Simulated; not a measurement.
# RbCu2Os: a trial structure relaxed, part 2 of 3

Where does this trial cell of RbCu2Os go when cell and atoms are let free?

DFT PBE, scalar-relativistic, plane waves, PAW. The steps go on from the part before.

## Step 3: Rough relaxation on the coarse mesh

Contents of input.yaml:

```yaml
crystal:
  lattice:
    - [3.70369458, 0.0, 0.0]
    - [-1.85184729, 3.20749359, 0.0]
    - [0.0, 0.0, 10.63236981]
  atoms:
    - { symbol: Rb, position: [0.33333333, 0.66666667, 0.0] }
    - { symbol: Cu, position: [0.0, 0.0, 0.69158777] }
    - { symbol: Cu, position: [0.0, 0.0, 0.30841223] }
    - { symbol: Os, position: [0.66666667, 0.33333333, 0.5] }
basis:
  ecutwfc: 420
kpoints:
  mp_grid: { grid: [6, 6, 2] }
hamiltonian:
  xc: pbe
scf:
  occupations: { method: gaussian, width: 0.1 }
  lower_state_search: "off"
output:
  forces: true
  stress: true
  eigenvalues: true
relax:
  adjacent_minimum: "off"
  f_tol: 0.04
  max_steps: 70
  cell: { stress_tol: 0.4 }
```

Started as:

```sh
> dft run input.yaml --threads 1 --pin off --max-ram 2560MiB --backend cpu --events-out ev --progress --plain --runs-dir out
```

Standard output:

```text
Warning: RAYON_NUM_THREADS=1 ignored (pool sized by the plan → 1); use --threads N
Engine: dft, aarch64-unknown-linux-gnu
Pseudopotentials: kind: paw
Pseudopotential: Rb, paw, valence charge 9, recommended cutoff 420 eV (normal), Rb.paw
Pseudopotential: Cu, paw, valence charge 19, recommended cutoff 420 eV (normal), Cu.paw
Pseudopotential: Os, paw, valence charge 16, recommended cutoff 420 eV (normal), Os.paw
Functional definition: PBE
  parameter kappa = 0.804
  parameter beta = 0.06672455060314922
  exchange = pbe_x(kappa = kappa, mu = beta*pi^2/3)
  correlation = pbe_c(beta = beta)
Crystal: 4 atoms, lattice volume = 126.308 Å³
Basis set: ecut = 420 eV, 2483 PW (Γ), exchange–correlation on 50×50×144 points (8 copies of the dense FFT grid, shifted against one another)
Bands: 38, of which v1, the nominal top of the filled ones, is band 32 counted from 1 (31 counted from 0)
Symmetry: 12 space group operations
Space group: P-6m2 (ITA 187), of the structure as read, at distance tolerance 5.0e-5 Å
k-points: 14 of 72 (time reversal used)
Non-local potential: Rb, projectors of the file, l = 0: 3, l = 1: 2, l = 2: 2
Non-local potential: Cu, projectors of the file, l = 0: 3, l = 1: 2, l = 2: 3, l = 3: 1
Non-local potential: Os, projectors of the file, l = 0: 3, l = 1: 2, l = 2: 2, l = 3: 1
PAW form: soft (Blöchl's): semilocal exchange-correlation on the pseudo side does not see the compensation charge
PAW one-centre angular grid: Rb, 110 points (default); XC on 64 Gauss nodes
PAW one-centre angular grid: Cu, 590 points (default); XC on 64 Gauss nodes
PAW one-centre angular grid: Os, 590 points (default); XC on 64 Gauss nodes
Initial density: superposition of atomic densities (neutral atoms: chi_scale 0, normalization atom), corrected by the library's trained network
Initial wavefunctions: pseudopotential atomic-orbital guess
Functional: x = pbe(κ = 0.804, μ = 0.2195149727645171), c = pbe(β = 0.06672455060314922)
SCF iter   1: F=—  HF=-27894.797826 eV  |F-HF|=—  |Δ(HF+E_count)|=         —  Δρ=8.87e-3  dr2=5.87e-1  ethr=1.77e-3  ⟨swp⟩=6.6  Hψ=2164  notcnv=0
preconditioner: auto → LDOS  [metal: Δε(μ)=0.052 eV  Ē_g=5.418 eV  σ=0.100 eV  W_gap=0.28  n_scr=38 (ndim 8)  ℏωp=20.1 eV  f_vac=0.027  D(μ)=6.34/eV (n_scr^D=52)  β→1.0]
SCF iter   2: F=—  HF=-27894.776717 eV  |F-HF|=—  |Δ(HF+E_count)|=   2.11e-2  Δρ=1.08e-2  dr2=1.05e-1  ethr=9.32e-4  ⟨swp⟩=2.0  Hψ=692  notcnv=0  defer=9
SCF iter   3: F=—  HF=-27894.762400 eV  |F-HF|=—  |Δ(HF+E_count)|=   1.43e-2  Δρ=2.11e-3  dr2=1.03e-2  ethr=1.67e-4  ⟨swp⟩=2.0  Hψ=749  notcnv=0  defer=9
SCF iter   4: F=—  HF=-27894.763078 eV  |F-HF|=—  |Δ(HF+E_count)|=   6.78e-4  Δρ=3.00e-3  dr2=1.35e-2  ethr=1.64e-5  ⟨swp⟩=2.0  Hψ=681  notcnv=0  defer=9
SCF iter   5: F=—  HF=-27894.762294 eV  |F-HF|=—  |Δ(HF+E_count)|=   7.84e-4  Δρ=1.40e-3  dr2=3.19e-3  ethr=1.64e-5  ⟨swp⟩=1.0  Hψ=530  notcnv=0  defer=9
SCF iter   6: F=—  HF=-27894.762073 eV  |F-HF|=—  |Δ(HF+E_count)|=   2.21e-4  Δρ=5.13e-4  dr2=2.77e-4  ethr=5.07e-6  ⟨swp⟩=1.0  Hψ=538  notcnv=0  defer=10
SCF iter   7: F=—  HF=-27894.762045 eV  |F-HF|=—  |Δ(HF+E_count)|=   2.79e-5  Δρ=6.89e-5  dr2=5.52e-6  ethr=4.40e-7  ⟨swp⟩=2.3  Hψ=677  notcnv=0  defer=10
SCF iter   8: F=—  HF=-27894.762076 eV  |F-HF|=—  |Δ(HF+E_count)|=   3.14e-5  Δρ=1.67e-5  dr2=2.22e-7  ethr=8.76e-9  ⟨swp⟩=2.0  Hψ=834  notcnv=0  defer=3
SCF iter   9: F=-27894.762077 eV  HF=-27894.762077 eV  |F-HF|=8.93e-9  |Δ(HF+E_count)|=   3.06e-7  Δρ=2.77e-6  dr2=5.35e-9  ethr=1.59e-10  ⟨swp⟩=8.4  Hψ=2258  notcnv=0
SCF 1 converged in 9 iterations: F = -27894.762077 eV  dr2 = 5.35e-9
relax step   1: F+E_penalty+E_count = -27894.76207664 eV  Δ(F+E_penalty+E_count) = +0.000e0 eV  max|allowed force component| = 1.754e0 eV/Å  Δτ_max = 0.0000 Å  P = -11.953 GPa  Ω = 126.308 Å³  (9 SCF iters, dr2 threshold 1.00e-7 eV, accepted)
Crystal: 4 atoms, lattice volume = 109.408 Å³
Basis set: ecut = 420 eV, 2091 PW (Γ), exchange–correlation on 50×50×144 points (8 copies of the dense FFT grid, shifted against one another)
Initial density: handed on by an earlier stage of this run
Initial wavefunctions: those handed on with the density
SCF iter   1: F=—  HF=-27897.149656 eV  |F-HF|=—  |Δ(HF+E_count)|=         —  Δρ=6.85e-2  dr2=1.05e1  ethr=3.10e-3  ⟨swp⟩=7.3  Hψ=2271  notcnv=0
preconditioner: auto → LDOS  [metal: Δε(μ)=0.058 eV  Ē_g=5.514 eV  σ=0.100 eV  W_gap=0.32  n_scr=38 (ndim 8)  ℏωp=21.6 eV  f_vac=0.025  D(μ)=6.74/eV (n_scr^D=64)  β→1.0]
SCF iter   2: F=—  HF=-27896.846362 eV  |F-HF|=—  |Δ(HF+E_count)|=   3.03e-1  Δρ=4.52e-2  dr2=1.92e0  ethr=3.10e-3  ⟨swp⟩=2.6  Hψ=950  notcnv=0  defer=8
SCF iter   3: F=—  HF=-27896.553185 eV  |F-HF|=—  |Δ(HF+E_count)|=   2.93e-1  Δρ=1.25e-2  dr2=3.84e-1  ethr=3.05e-3  ⟨swp⟩=2.0  Hψ=871  notcnv=0  defer=10
SCF iter   4: F=—  HF=-27896.544110 eV  |F-HF|=—  |Δ(HF+E_count)|=   9.07e-3  Δρ=8.36e-3  dr2=1.12e-1  ethr=6.09e-4  ⟨swp⟩=2.0  Hψ=631  notcnv=0  defer=12
SCF iter   5: F=—  HF=-27896.545233 eV  |F-HF|=—  |Δ(HF+E_count)|=   1.12e-3  Δρ=5.80e-3  dr2=3.64e-2  ethr=1.78e-4  ⟨swp⟩=1.0  Hψ=520  notcnv=0  defer=12
SCF iter   6: F=—  HF=-27896.542650 eV  |F-HF|=—  |Δ(HF+E_count)|=   2.58e-3  Δρ=1.97e-3  dr2=3.78e-3  ethr=5.78e-5  ⟨swp⟩=1.0  Hψ=520  notcnv=0  defer=12
SCF iter   7: F=—  HF=-27896.542396 eV  |F-HF|=—  |Δ(HF+E_count)|=   2.54e-4  Δρ=7.90e-4  dr2=5.82e-4  ethr=6.01e-6  ⟨swp⟩=1.1  Hψ=522  notcnv=0  defer=12
SCF iter   8: F=—  HF=-27896.542366 eV  |F-HF|=—  |Δ(HF+E_count)|=   3.04e-5  Δρ=1.69e-4  dr2=2.75e-5  ethr=9.24e-7  ⟨swp⟩=1.0  Hψ=520  notcnv=0  defer=12
SCF iter   9: F=—  HF=-27896.542377 eV  |F-HF|=—  |Δ(HF+E_count)|=   1.12e-5  Δρ=2.23e-5  dr2=6.55e-7  ethr=4.36e-8  ⟨swp⟩=2.0  Hψ=732  notcnv=0  defer=12
SCF iter  10: F=-27896.542377 eV  HF=-27896.542378 eV  |F-HF|=2.46e-8  |Δ(HF+E_count)|=   5.75e-7  Δρ=5.64e-6  dr2=6.94e-8  ethr=6.35e-10  ⟨swp⟩=8.9  Hψ=2282  notcnv=0
SCF 2 converged in 10 iterations: F = -27896.542377 eV  dr2 = 6.94e-8
relax step   2: F+E_penalty+E_count = -27896.54237749 eV  Δ(F+E_penalty+E_count) = -1.780e0 eV  max|allowed force component| = 1.227e0 eV/Å  Δτ_max = 0.1793 Å  P = -10.411 GPa  Ω = 109.408 Å³  energy of the carried Pulay correction = +2.929e-3 eV  (10 SCF iters, dr2 threshold 4.00e-7 eV, accepted)
Crystal: 4 atoms, lattice volume = 93.969 Å³
Basis set: ecut = 420 eV, 1869 PW (Γ), exchange–correlation on 50×50×144 points (8 copies of the dense FFT grid, shifted against one another)
SCF iter   1: F=—  HF=-27898.236473 eV  |F-HF|=—  |Δ(HF+E_count)|=         —  Δρ=8.44e-2  dr2=1.60e1  ethr=3.10e-3  ⟨swp⟩=7.1  Hψ=2236  notcnv=0
preconditioner: auto → LDOS  [metal: Δε(μ)=0.025 eV  Ē_g=6.077 eV  σ=0.100 eV  W_gap=0.14  n_scr=36 (ndim 8)  ℏωp=23.3 eV  f_vac=0.018  D(μ)=4.63/eV (n_scr^D=50)  β→1.0]
SCF iter   2: F=—  HF=-27897.808689 eV  |F-HF|=—  |Δ(HF+E_count)|=   4.28e-1  Δρ=5.78e-2  dr2=3.35e0  ethr=3.10e-3  ⟨swp⟩=2.4  Hψ=1119  notcnv=0  defer=13
SCF iter   3: F=—  HF=-27897.394379 eV  |F-HF|=—  |Δ(HF+E_count)|=   4.14e-1  Δρ=1.50e-2  dr2=3.71e-1  ethr=3.10e-3  ⟨swp⟩=2.0  Hψ=886  notcnv=0  defer=11
SCF iter   4: F=—  HF=-27897.376627 eV  |F-HF|=—  |Δ(HF+E_count)|=   1.78e-2  Δρ=8.83e-3  dr2=9.84e-2  ethr=5.88e-4  ⟨swp⟩=2.0  Hψ=608  notcnv=0  defer=14
SCF iter   5: F=—  HF=-27897.375507 eV  |F-HF|=—  |Δ(HF+E_count)|=   1.12e-3  Δρ=6.23e-3  dr2=3.49e-2  ethr=1.56e-4  ⟨swp⟩=1.0  Hψ=518  notcnv=0  defer=14
SCF iter   6: F=—  HF=-27897.372677 eV  |F-HF|=—  |Δ(HF+E_count)|=   2.83e-3  Δρ=2.73e-3  dr2=5.66e-3  ethr=5.54e-5  ⟨swp⟩=1.0  Hψ=518  notcnv=0  defer=14
SCF iter   7: F=—  HF=-27897.372143 eV  |F-HF|=—  |Δ(HF+E_count)|=   5.34e-4  Δρ=9.70e-4  dr2=7.71e-4  ethr=8.98e-6  ⟨swp⟩=1.6  Hψ=593  notcnv=0  defer=13
SCF iter   8: F=—  HF=-27897.372102 eV  |F-HF|=—  |Δ(HF+E_count)|=   4.03e-5  Δρ=2.47e-4  dr2=4.06e-5  ethr=1.22e-6  ⟨swp⟩=1.0  Hψ=554  notcnv=0  defer=12
SCF iter   9: F=—  HF=-27897.372118 eV  |F-HF|=—  |Δ(HF+E_count)|=   1.52e-5  Δρ=3.54e-5  dr2=1.20e-6  ethr=6.45e-8  ⟨swp⟩=2.0  Hψ=749  notcnv=0  defer=12
SCF iter  10: F=-27897.372119 eV  HF=-27897.372119 eV  |F-HF|=1.16e-7  |Δ(HF+E_count)|=   1.22e-6  Δρ=1.55e-5  dr2=1.59e-7  ethr=6.35e-10  ⟨swp⟩=9.4  Hψ=2330  notcnv=0
SCF 3 converged in 10 iterations: F = -27897.372119 eV  dr2 = 1.59e-7
relax step   3: F+E_penalty+E_count = -27897.37211880 eV  Δ(F+E_penalty+E_count) = -8.297e-1 eV  max|allowed force component| = 5.918e-1 eV/Å  Δτ_max = 0.1445 Å  P = -2.297 GPa  Ω = 93.969 Å³  energy of the carried Pulay correction = +6.000e-3 eV  (10 SCF iters, dr2 threshold 4.00e-7 eV, accepted)
[... 16 lines left out ...]
relax step   4: F+E_penalty+E_count = -27897.72586456 eV  Δ(F+E_penalty+E_count) = -3.537e-1 eV  max|allowed force component| = 6.631e-1 eV/Å  Δτ_max = 0.1949 Å  P = -0.719 GPa  Ω = 82.164 Å³  energy of the carried Pulay correction = +8.655e-3 eV  (12 SCF iters, dr2 threshold 4.00e-7 eV, accepted)
[... 15 lines left out ...]
relax step   5: F+E_penalty+E_count = -27898.09032801 eV  Δ(F+E_penalty+E_count) = -3.645e-1 eV  max|allowed force component| = 1.026e-1 eV/Å  Δτ_max = 0.1931 Å  P = -1.064 GPa  Ω = 74.386 Å³  energy of the carried Pulay correction = +1.057e-2 eV  (10 SCF iters, dr2 threshold 4.00e-7 eV, accepted)
[... 15 lines left out ...]
relax step   6: F+E_penalty+E_count = -27898.27576460 eV  Δ(F+E_penalty+E_count) = -1.854e-1 eV  max|allowed force component| = 5.562e-2 eV/Å  Δτ_max = 0.0877 Å  P = +2.434 GPa  Ω = 68.629 Å³  energy of the carried Pulay correction = +1.209e-2 eV  (10 SCF iters, dr2 threshold 4.00e-7 eV, accepted)
[... 15 lines left out ...]
relax step   7: F+E_penalty+E_count = -27898.28900349 eV  Δ(F+E_penalty+E_count) = -1.324e-2 eV  max|allowed force component| = 2.904e-1 eV/Å  Δτ_max = 0.0413 Å  P = -3.122 GPa  Ω = 73.365 Å³  energy of the carried Pulay correction = +1.084e-2 eV  (11 SCF iters, dr2 threshold 4.00e-7 eV, accepted)
[... 15 lines left out ...]
relax step   8: F+E_penalty+E_count = -27898.31412545 eV  Δ(F+E_penalty+E_count) = -2.512e-2 eV  max|allowed force component| = 5.066e-2 eV/Å  Δτ_max = 0.0222 Å  P = +0.250 GPa  Ω = 71.331 Å³  energy of the carried Pulay correction = +1.137e-2 eV  (9 SCF iters, dr2 threshold 4.00e-7 eV, accepted)
[... 11 lines left out ...]
relax step   9: F+E_penalty+E_count = -27898.31442475 eV  Δ(F+E_penalty+E_count) = -2.993e-4 eV  max|allowed force component| = 1.130e-2 eV/Å  Δτ_max = 0.0076 Å  P = +0.052 GPa  Ω = 71.306 Å³  energy of the carried Pulay correction = +1.137e-2 eV  (6 SCF iters, dr2 threshold 4.00e-7 eV, accepted)
Basis set: ecut = 420 eV, 1415 PW (Γ), exchange–correlation on 40×40×144 points (8 copies of the dense FFT grid, shifted against one another)
Initial wavefunctions: pseudopotential atomic-orbital guess (no wavefunctions were taken with the density)
iter 1 solved again at ethr=9.84e-6 eV; its pass at ethr=3.10e-3 eV (dr2=6.20e-3 eV) is discarded
SCF iter   1: F=—  HF=-27898.306258 eV  |F-HF|=—  |Δ(HF+E_count)|=         —  Δρ=5.60e-4  dr2=4.36e-5  ethr=9.84e-6  ⟨swp⟩=2.4  Hψ=3091  notcnv=0
eigensolver tolerance schedule: the retry pair's looser diagonalisation over-reported the residual by 141.22 of it (diagonalisation noise at 0.82 of the residual, at the tolerance the schedule requests for it); recorded, not acted on — ethr = c·dr2/N_el stays at c = 1.0e-1
preconditioner: auto → Kerker (q_TF=auto, 2.673 Å⁻¹)  [metal: Δε(μ)=0.056 eV  Ē_g=7.414 eV  σ=0.100 eV  W_gap=0.31  n_scr=26 (ndim 8)  ℏωp=26.7 eV  f_vac=0.000  D(μ)=5.28/eV (n_scr^D=64)]
SCF iter   2: F=—  HF=-27898.306314 eV  |F-HF|=—  |Δ(HF+E_count)|=   5.59e-5  Δρ=5.24e-4  dr2=1.10e-4  ethr=6.92e-8  ⟨swp⟩=2.1  Hψ=982  notcnv=0
SCF iter   3: F=—  HF=-27898.306325 eV  |F-HF|=—  |Δ(HF+E_count)|=   1.09e-5  Δρ=1.05e-4  dr2=3.65e-6  ethr=6.92e-8  ⟨swp⟩=2.1  Hψ=676  notcnv=0
SCF iter   4: F=—  HF=-27898.306328 eV  |F-HF|=—  |Δ(HF+E_count)|=   3.10e-6  Δρ=1.66e-5  dr2=1.99e-7  ethr=5.80e-9  ⟨swp⟩=2.0  Hψ=978  notcnv=0
SCF iter   5: F=—  HF=-27898.306328 eV  |F-HF|=—  |Δ(HF+E_count)|=   3.68e-7  Δρ=8.13e-6  dr2=6.35e-8  ethr=3.16e-10  ⟨swp⟩=2.0  Hψ=973  notcnv=0
SCF iter   6: F=—  HF=-27898.306328 eV  |F-HF|=—  |Δ(HF+E_count)|=   2.64e-8  Δρ=2.30e-6  dr2=5.69e-9  ethr=1.01e-10  ⟨swp⟩=1.0  Hψ=532  notcnv=0
SCF iter   7: F=-27898.306328 eV  HF=-27898.306328 eV  |F-HF|=1.93e-10  |Δ(HF+E_count)|=  3.53e-10  Δρ=3.19e-7  dr2=2.25e-10  ethr=4.06e-12  ⟨swp⟩=4.3  Hψ=1850  notcnv=0
SCF 10 converged in 7 iterations: F = -27898.306328 eV  dr2 = 2.25e-10
relax step  10: F+E_penalty+E_count = -27898.30632815 eV  Δ(F+E_penalty+E_count) = +8.097e-3 eV  max|allowed force component| = 9.767e-3 eV/Å  Δτ_max = 0.0000 Å  P = +0.030 GPa  Ω = 71.306 Å³  stress off target by 1.70e-1 GPa  SCF on the basis re-selected at this cell (its energy is not comparable with the rows above)  (7 SCF iters)
basis re-selected at this cell: Δ(F+E_penalty+E_count) = +8.097e-3 eV, ΔP = -0.022 GPa vs the last step (what re-selecting the basis moved, of the pressure what is left beyond the Pulay correction that the steps carried, after the strain that the cell walked since its last selection, with what the two solves' SCF thresholds leave and, on support functions, any second-order correction that the steps lacked; it is no measure of the basis error at this ecutwfc). The dense FFT grid was sized anew with the basis: this SCF ran on 20×20×72 points, the steps before it on 25×25×72, so part of this shift can come from that change (see relax.cell in the input reference). This SCF's stress stands 1.70e-1 GPa from its target on what of the cell is left free (relax.cell.stress_tol is 4.00e-1 GPa) and its largest allowed force component is 9.77e-3 eV/Å (relax.f_tol is 4.00e-2 eV/Å): within both
SCF converged after 7 iterations
Free energy (F): -27898.306328 eV
Harris-Foulkes:  -27898.306328 eV  (|F-HF|=1.93e-10)
Internal energy: -27898.279934 eV  (E = F + TS)
E sigma→0 (E₀):  -27898.293131 eV
Entropy (-TS):   -0.026394 eV (-6.599 meV/atom)
Fermi energy:    14.422151 eV
--- Per-component energies (eV) ---
  E_band       = -1060.382881
  E_kinetic    = 1354.733357
  E_local      = -15304.754344  (includes V_loc(G=0)·N_el)
  E_nonlocal   = 952.159683
  E_hartree    = 6869.775419
  E_xc         = -574.858403
  E_vxc        = -650.071396  (∫ρ·V_xc dr)
  E_paw        = -14956.504305  (= ΣΔE_a)
  E_vpaw       = -1152.001822  (= ΣTr[D̂ρ^β])
  E_aug_tail   = 0.000436  (compensation charges beyond the density's cutoff)
  E_ewald      = -6238.831777
  E_smearing   = -0.026394  (= −TS)
  E_closure    = 0.000000  (closes the sum)
  Σ components = -27898.306328   (vs F -27898.306328, Δ=0.00e0)
--- Forces (eV/Å), atoms counted from 1 ---
  atom   1  Rb    -0.00000000    -0.00000000    -0.00000000
  atom   2  Cu    -0.00000000    -0.00000000    -0.00976653
  atom   3  Cu    -0.00000000    -0.00000000     0.00976653
  atom   4  Os     0.00000000     0.00000000    -0.00000000
  max |Σ_I F_I| component: 2.29e-16 eV/Å
--- Stress (GPa, compression-positive) ---
        0.130321       0.000000      -0.000000
        0.000000       0.130321       0.000000
       -0.000000       0.000000      -0.169509
  P = ⅓ Tr σ = 0.0304 GPa (0.304 kbar)
--- Band table (eV; the first three rows and the last of 14) ---
  k-point 0: bands = ["-98.1561", "-98.1561", "-71.7789", "-55.5963", "-55.5961", "-55.4792", "-55.4792", "-55.4792", "-55.4792", "-31.1592", "-30.9373", "-30.9373", "-16.4939", "-0.1979", "3.0420", "3.0420", "5.7198", "8.6984", "8.8858", "11.5163", "11.5192", "11.5192", "11.5305", "11.5305", "11.5335", "11.7298", "11.7298", "11.9777", "11.9777", "12.5150", "12.9495", "12.9495", "14.9979", "14.9979", "15.0606", "16.1310", "19.8583", "19.8583"]
  k-point 1: bands = ["-98.1561", "-98.1561", "-71.7789", "-55.5963", "-55.5961", "-55.4792", "-55.4792", "-55.4792", "-55.4792", "-31.1592", "-30.9373", "-30.9373", "-16.4939", "-0.1986", "3.0420", "3.0420", "5.7615", "8.3996", "9.0279", "11.3150", "11.5194", "11.5194", "11.5312", "11.5312", "11.7290", "11.7290", "11.8901", "11.9775", "11.9775", "12.9497", "12.9497", "13.5409", "13.5891", "14.9980", "14.9980", "16.2168", "19.8582", "19.8582"]
  k-point 2: bands = ["-98.1557", "-98.1557", "-71.7705", "-55.5957", "-55.5955", "-55.4847", "-55.4847", "-55.4807", "-55.4807", "-31.1423", "-31.0631", "-30.9677", "-16.1733", "0.1236", "1.3152", "2.6580", "6.5934", "9.1464", "9.5174", "10.9808", "11.1695", "11.4621", "11.5921", "11.6130", "11.7494", "11.7544", "11.8879", "11.9481", "11.9743", "12.3367", "13.4853", "13.6166", "13.7108", "14.8474", "16.8648", "17.0448", "19.2049", "20.7880"]
  k-point 13: bands = ["-98.1541", "-98.1541", "-71.7410", "-55.5935", "-55.5935", "-55.4949", "-55.4948", "-55.4947", "-55.4947", "-31.2854", "-31.2818", "-31.0827", "-14.7853", "-1.3289", "-1.3176", "1.4900", "10.0271", "10.3244", "10.4143", "10.4322", "10.7433", "11.4410", "11.5304", "11.5755", "11.5860", "11.6006", "12.6541", "12.7098", "12.7949", "13.2423", "14.1077", "15.7693", "16.4147", "17.6558", "18.1797", "18.3515", "18.7213", "18.7375"]
--- Relaxed structure (9 steps of the walk, 9 accepted, 1 SCFs on fresh bases) ---
  F+E_penalty+E_count = -27898.30632815 eV   max|allowed force component| = 9.767e-3 eV/Å   (the final SCF, on the basis selected at the relaxed cell)
  cell:  # Å, volume = 71.3059 Å³
    - [2.841577378129869, -7.58223720735806e-34, 0.0]
    - [-1.4207886890649346, 2.460878196279647, 0.0]
    - [0.0, 0.0, 10.197076947000674]
  atoms:
    - { symbol: Rb, position: [0.3333333333333333, 0.6666666666666666, 6.52619691367491e-19] }
    - { symbol: Cu, position: [-6.1347680130334704e-33, -4.703501596491131e-33, 0.7006017375543186] }
    - { symbol: Cu, position: [-5.993226704963429e-33, -4.143084384994316e-33, 0.29939826244568163] }
    - { symbol: Os, position: [0.6666666666666666, 0.3333333333333333, 0.5000000000000001] }
```

Wall time 57 s (1 thread of Arm Neoverse V2, shared host); peak memory 0.39 GiB.

Step by step:

| step | energy from step 1 (eV/cell) | largest force component (eV/Å) | pressure (GPa) | volume (Å³) |
| --- | --- | --- | --- | --- |
| 1 | 0.0000 | 1.7542 | -11.95 | 126.31 |
| 2 | -1.7803 | 1.2275 | -10.41 | 109.41 |
| 3 | -2.6100 | 0.5918 | -2.30 | 93.97 |
| 4 | -2.9638 | 0.6631 | -0.72 | 82.16 |
| 5 | -3.3283 | 0.1026 | -1.06 | 74.39 |
| 6 | -3.5137 | 0.0556 | 2.43 | 68.63 |
| 7 | -3.5269 | 0.2904 | -3.12 | 73.37 |
| 8 | -3.5520 | 0.0507 | 0.25 | 71.33 |
| 9 | -3.5523 | 0.0113 | 0.05 | 71.31 |
| 10 | -3.5443 | 0.0098 | 0.03 | 71.31 |

Step 1 is the start. Step 10 repeats the geometry before it on a plane-wave basis chosen anew for that cell, so its energy need not be comparable with the rows above.

|  | before | after | change |
| --- | --- | --- | --- |
| a (Å) | 3.704 | 2.842 | -23.3 % |
| b (Å) | 3.704 | 2.842 | -23.3 % |
| c (Å) | 10.632 | 10.197 | -4.1 % |
| volume (Å³/atom) | 31.58 | 17.83 | -43.5 % |
| shortest distance (Å) | 2.953 | 2.622 | -11.2 % |
| space group (0.01 Å) | P-6m2 | P-6m2 | same |

Forces and stress were held to the start's 12 operations: a distortion of lower symmetry was not tested.

## Step 4: Spin check on a coarse mesh

Contents of input.yaml:

```yaml
crystal:
  lattice:
    - [2.8415773781, 0.0, 0.0]
    - [-1.4207886891, 2.4608781963, 0.0]
    - [0.0, 0.0, 10.197076947]
  atoms:
    - { symbol: Rb, position: [0.3333333333, 0.6666666667, 0.0] }
    - { symbol: Cu, position: [0.0, 0.0, 0.7006017376] }
    - { symbol: Cu, position: [0.0, 0.0, 0.2993982624] }
    - { symbol: Os, position: [0.6666666667, 0.3333333333, 0.5], spin: 1.0 }
basis:
  ecutwfc: 420
kpoints:
  mp_grid: { grid: [6, 6, 2] }
hamiltonian:
  xc: pbe
scf:
  occupations: { method: gaussian, width: 0.1 }
  lower_state_search: "off"
output:
  forces: true
  stress: true
  eigenvalues: true
  populations: true
magnetization:
  spin_polarized: true
```

Started as:

```sh
> dft run input.yaml --threads 1 --pin off --max-ram 2560MiB --backend cpu --events-out ev --progress --plain --runs-dir out
```

Standard output, cut to the lines that bear on the results:

```text
[...]
SCF converged after 26 iterations
Magnetization: 0.2759 μB (31.6379 up, 31.3621 down)
Absolute magnetization: 0.2945 μB (∫|ρ↑−ρ↓|, with the PAW one-centre terms)
Spin contamination: 0.0110 ħ² per cell (⟨S²⟩ above its minimum at these occupations)
[...]
        0.195142      -0.000000       0.000000
       -0.000000       0.195142       0.000000
        0.000000       0.000000      -0.134365
  P = ⅓ Tr σ = 0.0853 GPa (0.853 kbar)
--- Band table (eV; the first three rows and the last of 28) ---
[...]
--- Löwdin populations: 4 sites ---
  site symbol       q [e]    m [muB]
     0     Rb      8.4021     0.0012
     1     Cu     18.7772     0.0236
     2     Cu     18.7772     0.0236
     3     Os     16.1387     0.2093
  spilling = 0.014361 (of n_electrons = 63.000000)
```

Wall time 18 s (1 thread of Arm Neoverse V2, shared host); peak memory 0.35 GiB.

By site:

```
atom  moment in the atom's sphere (μB)  Löwdin electrons
 Rb1                              0.01              8.40
 Cu2                              0.02             18.78
 Cu3                              0.02             18.78
 Os4                              0.18             16.14
```

The Löwdin counts miss 0.90 of the 63 electrons, which the atomic orbitals do not span, so they are no charges.

The same cell is solved with trial moments on Os. The largest site moment that stays is 0.18 μB and the cell's total 0.28 μB. The workflow keeps spin only above 0.25 μB on a site, so the next run goes without spin.

(Part 2 of 3 ends here.)
